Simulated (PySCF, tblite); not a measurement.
# C₇H₂₁LiO₇Si₅, a fragment of a glass network (spiro 3-rings): infrared bands, interaction energy and NMR shifts, part 2 of 3

tblite 0.8.0 and PySCF 2.14.0. Atoms count from 0, parts from 1.

### 4 Counterpoise and decomposition: PBE0-D3(BJ)/def2-SVP

The job: settings as JSON, then the geometry in Å.

```
{"job": {"kind": "inter", "xc": "PBE0", "basis": "def2-SVP", "disp": "d3bj", "pairs": false}, "charge": 0, "multiplicity": 1, "parts": [{"atoms": "0-39", "charge": -1, "multiplicity": 1}, {"atoms": "40-40", "charge": 1, "multiplicity": 1}]}
C     -2.984941    -0.922708    -2.841901
Si    -2.460617     0.455084    -1.624763
C     -3.130061     2.178320    -2.112508
O     -2.974052     0.069693    -0.079512
Si    -2.227741    -0.255006     1.368268
C     -2.659134    -2.033237     1.937117
C     -2.694626     1.069075     2.682296
O     -0.608980    -0.115380     1.068264
Si     0.329345     0.313428    -0.318956
O     -0.806611     0.501597    -1.498920
O      1.429185    -0.877034    -0.609877
Si     3.010335    -1.075464    -0.081456
C      3.039578    -2.547088     1.152314
C      4.145965    -1.365921    -1.595173
O      3.376718     0.322761     0.685487
Si     2.517893     1.720102     1.169749
C      3.581828     3.241223     0.690418
O      1.963670     1.673353     2.638805
O      1.162844     1.642398     0.083328
H     -4.071170    -1.035435    -2.910919
H     -2.630790    -0.741730    -3.861598
H     -2.592098    -1.902129    -2.550874
H     -4.223468     2.213888    -2.146810
H     -2.782252     2.502166    -3.098483
H     -2.819152     2.956472    -1.407388
H     -2.177184    -2.311076     2.880341
H     -2.350182    -2.783477     1.201947
H     -3.733258    -2.176403     2.088085
H     -2.129004     0.941384     3.615699
H     -2.480746     2.085480     2.329290
H     -3.751017     1.058931     2.963124
H      4.032606    -2.729784     1.573977
H      2.371924    -2.371606     2.006291
H      2.718804    -3.490865     0.701439
H      4.103123    -0.535794    -2.308041
H      3.880050    -2.267633    -2.155947
H      5.198678    -1.476817    -1.316590
H      3.877112     3.222673    -0.361419
H      3.064491     4.191003     0.854602
H      4.507254     3.291731     1.271628
Li     0.498523     0.806303     2.350170
```

Level: PBE0-D3(BJ)/def2-SVP interaction energy, counterpoise and uncorrected, gas phase.

Standard output:

```text
part 1, own basis, geometry of the cluster
coarse grid: 36344 points
cycle   1  E = -2250.5387469261  dE =  2.179e+00  |g| = 1.905e+00  |ddm| = 6.577e+00
cycle   2  E = -2244.3931949209  dE =  6.146e+00  |g| = 3.825e+00  |ddm| = 3.501e+01
cycle   3  E = -2250.6881894972  dE = -6.295e+00  |g| = 1.574e+00  |ddm| = 3.485e+01
cycle   4  E = -2251.1887077461  dE = -5.005e-01  |g| = 5.447e-01  |ddm| = 1.023e+00
cycle   5  E = -2251.2637326413  dE = -7.502e-02  |g| = 2.656e-01  |ddm| = 8.277e-01
cycle   6  E = -2251.2779159308  dE = -1.418e-02  |g| = 6.347e-02  |ddm| = 3.131e-01
cycle   7  E = -2251.2785991375  dE = -6.832e-04  |g| = 3.168e-02  |ddm| = 8.190e-02
cycle   8  E = -2251.2787934210  dE = -1.943e-04  |g| = 4.786e-03  |ddm| = 2.995e-02
cycle   9  E = -2251.2787979265  dE = -4.505e-06  |g| = 1.611e-03  |ddm| = 5.447e-03
final grid: 329360 points
cycle  10  E = -2251.6060179175  dE = -3.152e-05  |g| = 1.871e-02  |ddm| = 3.916e-02
cycle  11  E = -2251.6059323335  dE =  8.558e-05  |g| = 2.783e-02  |ddm| = 4.031e-02
cycle  12  E = -2251.6060904805  dE = -1.581e-04  |g| = 2.859e-03  |ddm| = 2.595e-02
cycle  13  E = -2251.6060921605  dE = -1.680e-06  |g| = 4.701e-04  |ddm| = 3.186e-03
cycle  14  E = -2251.6060921997  dE = -3.927e-08  |g| = 1.532e-04  |ddm| = 5.732e-04
cycle  15  E = -2251.6060922043  dE = -4.532e-09  |g| = 5.201e-05  |ddm| = 1.814e-04
cycle  16  E = -2251.6060922048  dE = -5.330e-10  |g| = 1.331e-05  |ddm| = 5.600e-05
converged SCF energy = -2251.6060922048

part 2, own basis, geometry of the cluster
coarse grid: 1080 points
cycle   1  E = -7.2608544939  dE =  1.790e-01  |g| = 1.699e-02  |ddm| = 8.168e-01
cycle   2  E = -7.2609212538  dE = -6.676e-05  |g| = 1.678e-04  |ddm| = 2.216e-02
cycle   3  E = -7.2609212605  dE = -6.684e-09  |g| = 1.742e-06  |ddm| = 1.111e-04
final grid: 10848 points
cycle   4  E = -7.2582414372  dE = -1.734e-07  |g| = 8.272e-06  |ddm| = 1.178e-03
cycle   5  E = -7.2582414373  dE = -1.622e-11  |g| = 1.370e-07  |ddm| = 6.237e-06
converged SCF energy = -7.2582414373

part 1, own basis, relaxed alone
coarse grid: 36344 points
cycle   1  E = -2250.5629158659  dE =  2.163e+00  |g| = 1.895e+00  |ddm| = 6.591e+00
cycle   2  E = -2247.6720794481  dE =  2.891e+00  |g| = 3.333e+00  |ddm| = 2.407e+01
cycle   3  E = -2251.0067285070  dE = -3.335e+00  |g| = 1.106e+00  |ddm| = 2.385e+01
cycle   4  E = -2251.2617840180  dE = -2.551e-01  |g| = 2.850e-01  |ddm| = 7.796e-01
cycle   5  E = -2251.2836466210  dE = -2.186e-02  |g| = 1.377e-01  |ddm| = 4.911e-01
cycle   6  E = -2251.2875337806  dE = -3.887e-03  |g| = 3.602e-02  |ddm| = 1.587e-01
cycle   7  E = -2251.2877649344  dE = -2.312e-04  |g| = 1.685e-02  |ddm| = 4.153e-02
cycle   8  E = -2251.2878179666  dE = -5.303e-05  |g| = 3.052e-03  |ddm| = 1.552e-02
cycle   9  E = -2251.2878198988  dE = -1.932e-06  |g| = 7.970e-04  |ddm| = 3.546e-03
final grid: 329360 points
cycle  10  E = -2251.6162487125  dE = -3.335e-05  |g| = 1.793e-02  |ddm| = 3.623e-02
cycle  11  E = -2251.6161758432  dE =  7.287e-05  |g| = 2.613e-02  |ddm| = 3.661e-02
cycle  12  E = -2251.6163165910  dE = -1.407e-04  |g| = 2.384e-03  |ddm| = 2.276e-02
cycle  13  E = -2251.6163177536  dE = -1.163e-06  |g| = 4.210e-04  |ddm| = 2.410e-03
cycle  14  E = -2251.6163177843  dE = -3.070e-08  |g| = 1.599e-04  |ddm| = 5.309e-04
cycle  15  E = -2251.6163177893  dE = -4.968e-09  |g| = 4.483e-05  |ddm| = 1.660e-04
cycle  16  E = -2251.6163177897  dE = -3.847e-10  |g| = 1.427e-05  |ddm| = 5.079e-05
converged SCF energy = -2251.6163177897

part 2, own basis, relaxed alone: E = -7.2582414373 (as before)

cluster
final grid: 340208 points
cycle   1  E = -2259.1360730807  dE = -5.885e-02  |g| = 2.839e-01  |ddm| = 1.672e+00
cycle   2  E = -2259.1251642869  dE =  1.091e-02  |g| = 3.862e-01  |ddm| = 7.337e-01
cycle   3  E = -2259.1551245653  dE = -2.996e-02  |g| = 7.732e-02  |ddm| = 3.806e-01
cycle   4  E = -2259.1562706412  dE = -1.146e-03  |g| = 1.372e-02  |ddm| = 7.718e-02
cycle   5  E = -2259.1563043651  dE = -3.372e-05  |g| = 5.256e-03  |ddm| = 1.512e-02
cycle   6  E = -2259.1563093845  dE = -5.019e-06  |g| = 1.289e-03  |ddm| = 4.837e-03
cycle   7  E = -2259.1563097293  dE = -3.448e-07  |g| = 3.755e-04  |ddm| = 1.463e-03
cycle   8  E = -2259.1563097610  dE = -3.172e-08  |g| = 9.359e-05  |ddm| = 3.938e-04
cycle   9  E = -2259.1563097626  dE = -1.623e-09  |g| = 3.545e-05  |ddm| = 1.098e-04
cycle  10  E = -2259.1563097629  dE = -2.401e-10  |g| = 1.188e-05  |ddm| = 3.911e-05
converged SCF energy = -2259.1563097629

part 1 in the basis of the cluster
final grid: 340208 points
cycle   1  E = -2251.6166927612  dE = -1.060e-02  |g| = 3.528e-02  |ddm| = 1.110e+00
cycle   2  E = -2251.6162783111  dE =  4.145e-04  |g| = 6.120e-02  |ddm| = 1.150e-01
cycle   3  E = -2251.6170139679  dE = -7.357e-04  |g| = 6.831e-03  |ddm| = 6.561e-02
cycle   4  E = -2251.6170229727  dE = -9.005e-06  |g| = 3.039e-03  |ddm| = 1.121e-02
cycle   5  E = -2251.6170248592  dE = -1.887e-06  |g| = 1.051e-03  |ddm| = 3.977e-03
cycle   6  E = -2251.6170250710  dE = -2.117e-07  |g| = 1.809e-04  |ddm| = 1.031e-03
cycle   7  E = -2251.6170250773  dE = -6.390e-09  |g| = 6.449e-05  |ddm| = 2.104e-04
cycle   8  E = -2251.6170250782  dE = -8.313e-10  |g| = 1.910e-05  |ddm| = 7.082e-05
converged SCF energy = -2251.6170250782

part 2 in the basis of the cluster
final grid: 340208 points
cycle   1  E = -7.2585767781  dE = -3.354e-04  |g| = 9.388e-04  |ddm| = 9.853e-02
cycle   2  E = -7.2585769295  dE = -1.514e-07  |g| = 2.899e-05  |ddm| = 1.826e-03
cycle   3  E = -7.2585769297  dE = -1.477e-10  |g| = 3.589e-07  |ddm| = 4.170e-05
converged SCF energy = -7.2585769297

Interaction energy (kcal/mol)
  counterpoise     -179.397
  uncorrected      -186.466
  dispersion part    -3.250
  deformation         6.078
  binding          -173.319

Decomposition of the uncorrected value (kcal/mol)
  electrostatic    -167.112
  Pauli              33.524
  orbital           -49.628
  dispersion         -3.250

Charge of each part in the cluster: -0.972 0.972
```

Run time: 9.4 min. Hardware: 1 thread of Arm Neoverse V1, shared host; peak memory 2.2 GiB.

Contacts at this geometry (a selection, picked against the atoms' radii; other short pairs can be missing):

| atoms | distance (Å) | kind (by distance and angle) | angle (°) |
| --- | --- | --- | --- |
| O17···Li40 | 1.73 | bonding distance | – |
| O7···Li40 | 1.93 | bonding distance | – |
| Li40···O18 | 2.51 | coordination | – |

The decomposition goes in steps from the parts' own densities: electrostatics between them unchanged, then the rise on making their orbitals orthogonal (called Pauli here; it holds the exchange-correlation between the parts too, so it can be small or negative at long range), then orbital relaxation, then the dispersion term. Charges of the parts share the cluster's density out in proportion to the parts' own densities.

The SCF energies in the log hold no dispersion term; the tabulated energies do.

The parts:

| part | SMILES | deformation (kcal/mol) | HOMO alone (eV) | charge in the cluster (e) |
| --- | --- | --- | --- | --- |
| 1 | C[Si]1(C)O[Si](C)(C)O[Si]2(O1)O[Si](C)(C)O[Si](C)([O-])O2 | 6.08 | -1.99 | -0.972 |
| 2 | [Li+] | 0.00 | -64.43 | 0.972 |

### 5 Interaction energy: revPBE-D3(BJ)/def2-SVP

The job, as its differences from that of step 4:

```diff
@@ -1,2 +1,2 @@
-{"job": {"kind": "inter", "xc": "PBE0", "basis": "def2-SVP", "disp": "d3bj", "pairs": false}, "charge": 0, "multiplicity": 1, "parts": [{"atoms": "0-39", "charge": -1, "multiplicity": 1}, {"atoms": "40-40", "charge": 1, "multiplicity": 1}]}
+{"job": {"kind": "inter", "xc": "revPBE", "basis": "def2-SVP", "disp": "d3bj"}, "charge": 0, "multiplicity": 1, "parts": [{"atoms": "0-39", "charge": -1, "multiplicity": 1}, {"atoms": "40-40", "charge": 1, "multiplicity": 1}]}
 C     -2.984941    -0.922708    -2.841901
```

With the program's defaults for keys left out, this is: revPBE-D3(BJ)/def2-SVP interaction energy, counterpoise and uncorrected, gas phase.

Standard output:

```text
part 1, own basis, geometry of the cluster
coarse grid: 36344 points
cycle   1  E = -2250.9769040131  dE =  2.237e+00  |g| = 2.269e+00  |ddm| = 6.783e+00
cycle   2  E = -2238.3334477862  dE =  1.264e+01  |g| = 4.872e+00  |ddm| = 4.416e+01
cycle   3  E = -2248.1290140643  dE = -9.796e+00  |g| = 3.065e+00  |ddm| = 4.434e+01
cycle   4  E = -2251.5579999395  dE = -3.429e+00  |g| = 1.385e+00  |ddm| = 6.202e+00
cycle   5  E = -2251.8469965616  dE = -2.890e-01  |g| = 8.188e-01  |ddm| = 1.113e+00
cycle   6  E = -2251.9164652973  dE = -6.947e-02  |g| = 7.744e-01  |ddm| = 9.493e-01
cycle   7  E = -2252.0115740922  dE = -9.511e-02  |g| = 4.287e-01  |ddm| = 6.437e-01
cycle   8  E = -2252.0524705060  dE = -4.090e-02  |g| = 1.288e-01  |ddm| = 6.281e-01
cycle   9  E = -2252.0550961782  dE = -2.626e-03  |g| = 7.028e-02  |ddm| = 1.953e-01
cycle  10  E = -2252.0560490558  dE = -9.529e-04  |g| = 2.450e-02  |ddm| = 7.970e-02
cycle  11  E = -2252.0561724689  dE = -1.234e-04  |g| = 6.800e-03  |ddm| = 2.838e-02
cycle  12  E = -2252.0561820354  dE = -9.566e-06  |g| = 2.469e-03  |ddm| = 9.239e-03
final grid: 329360 points
cycle  13  E = -2252.4948595027  dE =  6.953e-05  |g| = 3.616e-02  |ddm| = 6.578e-02
cycle  14  E = -2252.4940430881  dE =  8.164e-04  |g| = 7.188e-02  |ddm| = 1.002e-01
cycle  15  E = -2252.4951144831  dE = -1.071e-03  |g| = 1.041e-02  |ddm| = 7.628e-02
cycle  16  E = -2252.4951372381  dE = -2.275e-05  |g| = 1.515e-03  |ddm| = 1.257e-02
cycle  17  E = -2252.4951377093  dE = -4.712e-07  |g| = 3.875e-04  |ddm| = 1.978e-03
cycle  18  E = -2252.4951377410  dE = -3.165e-08  |g| = 1.662e-04  |ddm| = 5.820e-04
cycle  19  E = -2252.4951377464  dE = -5.484e-09  |g| = 3.802e-05  |ddm| = 1.790e-04
cycle  20  E = -2252.4951377467  dE = -3.020e-10  |g| = 8.807e-06  |ddm| = 4.568e-05
converged SCF energy = -2252.4951377467

part 2, own basis, geometry of the cluster
coarse grid: 1080 points
cycle   1  E = -7.2791442951  dE =  1.913e-01  |g| = 2.163e-02  |ddm| = 8.229e-01
cycle   2  E = -7.2792561275  dE = -1.118e-04  |g| = 8.719e-04  |ddm| = 3.001e-02
cycle   3  E = -7.2792563088  dE = -1.813e-07  |g| = 8.103e-07  |ddm| = 1.231e-03
final grid: 10848 points
cycle   4  E = -7.2759386030  dE = -1.996e-07  |g| = 3.620e-05  |ddm| = 1.350e-03
cycle   5  E = -7.2759386033  dE = -3.122e-10  |g| = 1.433e-06  |ddm| = 5.314e-05
converged SCF energy = -7.2759386033

part 1, own basis, relaxed alone
coarse grid: 36344 points
cycle   1  E = -2250.9969177776  dE =  2.226e+00  |g| = 2.263e+00  |ddm| = 6.797e+00
cycle   2  E = -2238.2651901505  dE =  1.273e+01  |g| = 4.770e+00  |ddm| = 4.379e+01
cycle   3  E = -2244.5083550505  dE = -6.243e+00  |g| = 3.838e+00  |ddm| = 4.410e+01
cycle   4  E = -2251.4450639057  dE = -6.937e+00  |g| = 1.569e+00  |ddm| = 6.769e+00
cycle   5  E = -2251.8123224274  dE = -3.673e-01  |g| = 9.116e-01  |ddm| = 8.403e-01
cycle   6  E = -2251.8808198030  dE = -6.850e-02  |g| = 8.934e-01  |ddm| = 8.515e-01
cycle   7  E = -2252.0064986329  dE = -1.257e-01  |g| = 4.976e-01  |ddm| = 6.469e-01
cycle   8  E = -2252.0598958710  dE = -5.340e-02  |g| = 1.339e-01  |ddm| = 6.653e-01
cycle   9  E = -2252.0622883491  dE = -2.392e-03  |g| = 8.007e-02  |ddm| = 2.107e-01
cycle  10  E = -2252.0636885519  dE = -1.400e-03  |g| = 1.997e-02  |ddm| = 8.702e-02
cycle  11  E = -2252.0637713855  dE = -8.283e-05  |g| = 5.768e-03  |ddm| = 2.451e-02
cycle  12  E = -2252.0637781799  dE = -6.794e-06  |g| = 1.937e-03  |ddm| = 7.117e-03
final grid: 329360 points
cycle  13  E = -2252.5041924800  dE =  6.821e-05  |g| = 3.584e-02  |ddm| = 6.117e-02
cycle  14  E = -2252.5034116102  dE =  7.809e-04  |g| = 7.064e-02  |ddm| = 9.433e-02
cycle  15  E = -2252.5044489540  dE = -1.037e-03  |g| = 8.766e-03  |ddm| = 6.883e-02
cycle  16  E = -2252.5044648821  dE = -1.593e-05  |g| = 1.403e-03  |ddm| = 9.291e-03
cycle  17  E = -2252.5044652856  dE = -4.035e-07  |g| = 4.057e-04  |ddm| = 1.883e-03
cycle  18  E = -2252.5044653195  dE = -3.386e-08  |g| = 1.639e-04  |ddm| = 5.310e-04
cycle  19  E = -2252.5044653248  dE = -5.281e-09  |g| = 3.812e-05  |ddm| = 1.780e-04
cycle  20  E = -2252.5044653251  dE = -3.138e-10  |g| = 7.909e-06  |ddm| = 4.541e-05
converged SCF energy = -2252.5044653251

part 2, own basis, relaxed alone: E = -7.2759386033 (as before)

cluster
final grid: 340208 points
cycle   1  E = -2260.0113315050  dE = -3.846e-02  |g| = 4.029e-01  |ddm| = 2.000e+00
cycle   2  E = -2259.9181328378  dE =  9.320e-02  |g| = 7.938e-01  |ddm| = 1.402e+00
cycle   3  E = -2260.0507963502  dE = -1.327e-01  |g| = 1.663e-01  |ddm| = 8.484e-01
cycle   4  E = -2260.0563420047  dE = -5.546e-03  |g| = 4.590e-02  |ddm| = 1.972e-01
cycle   5  E = -2260.0567241113  dE = -3.821e-04  |g| = 1.674e-02  |ddm| = 5.115e-02
cycle   6  E = -2260.0567733205  dE = -4.921e-05  |g| = 4.799e-03  |ddm| = 1.683e-02
cycle   7  E = -2260.0567783931  dE = -5.073e-06  |g| = 1.473e-03  |ddm| = 5.724e-03
cycle   8  E = -2260.0567788730  dE = -4.799e-07  |g| = 3.982e-04  |ddm| = 1.587e-03
cycle   9  E = -2260.0567789022  dE = -2.920e-08  |g| = 1.243e-04  |ddm| = 4.310e-04
cycle  10  E = -2260.0567789053  dE = -3.055e-09  |g| = 4.086e-05  |ddm| = 1.386e-04
cycle  11  E = -2260.0567789055  dE = -2.610e-10  |g| = 2.057e-05  |ddm| = 5.249e-05
converged SCF energy = -2260.0567789055

part 1 in the basis of the cluster
final grid: 340208 points
cycle   1  E = -2252.5066130407  dE = -1.148e-02  |g| = 5.387e-02  |ddm| = 1.303e+00
cycle   2  E = -2252.5030714849  dE =  3.542e-03  |g| = 1.431e-01  |ddm| = 2.302e-01
cycle   3  E = -2252.5072343402  dE = -4.163e-03  |g| = 1.344e-02  |ddm| = 1.612e-01
cycle   4  E = -2252.5072790058  dE = -4.467e-05  |g| = 4.447e-03  |ddm| = 2.234e-02
cycle   5  E = -2252.5072824434  dE = -3.438e-06  |g| = 1.753e-03  |ddm| = 5.278e-03
cycle   6  E = -2252.5072829990  dE = -5.556e-07  |g| = 4.850e-04  |ddm| = 1.735e-03
cycle   7  E = -2252.5072830454  dE = -4.648e-08  |g| = 1.487e-04  |ddm| = 5.395e-04
cycle   8  E = -2252.5072830497  dE = -4.288e-09  |g| = 4.289e-05  |ddm| = 1.723e-04
cycle   9  E = -2252.5072830501  dE = -3.693e-10  |g| = 1.478e-05  |ddm| = 5.302e-05
converged SCF energy = -2252.5072830501

part 2 in the basis of the cluster
final grid: 340208 points
cycle   1  E = -7.2763625110  dE = -4.240e-04  |g| = 1.617e-03  |ddm| = 1.150e-01
cycle   2  E = -7.2763630298  dE = -5.187e-07  |g| = 1.131e-04  |ddm| = 4.114e-03
cycle   3  E = -7.2763630323  dE = -2.548e-09  |g| = 2.345e-07  |ddm| = 2.601e-04
cycle   4  E = -7.2763630323  dE = -1.954e-14  |g| = 6.607e-09  |ddm| = 4.714e-07
converged SCF energy = -7.2763630323

Interaction energy (kcal/mol)
  counterpoise     -178.436
  uncorrected      -186.324
  dispersion part    -7.042
  deformation         5.173
  binding          -173.263

Decomposition of the uncorrected value (kcal/mol)
  electrostatic    -161.951
  Pauli              35.321
  orbital           -52.652
  dispersion         -7.042

Charge of each part in the cluster: -0.969 0.969
```

Run time: 10 min. Hardware: 1 thread of Arm Neoverse V1, shared host; peak memory 1.2 GiB.

In short: -178.4 kcal/mol with counterpoise, basis-set superposition error 7.89.

(Continued in part 3 of 3.)
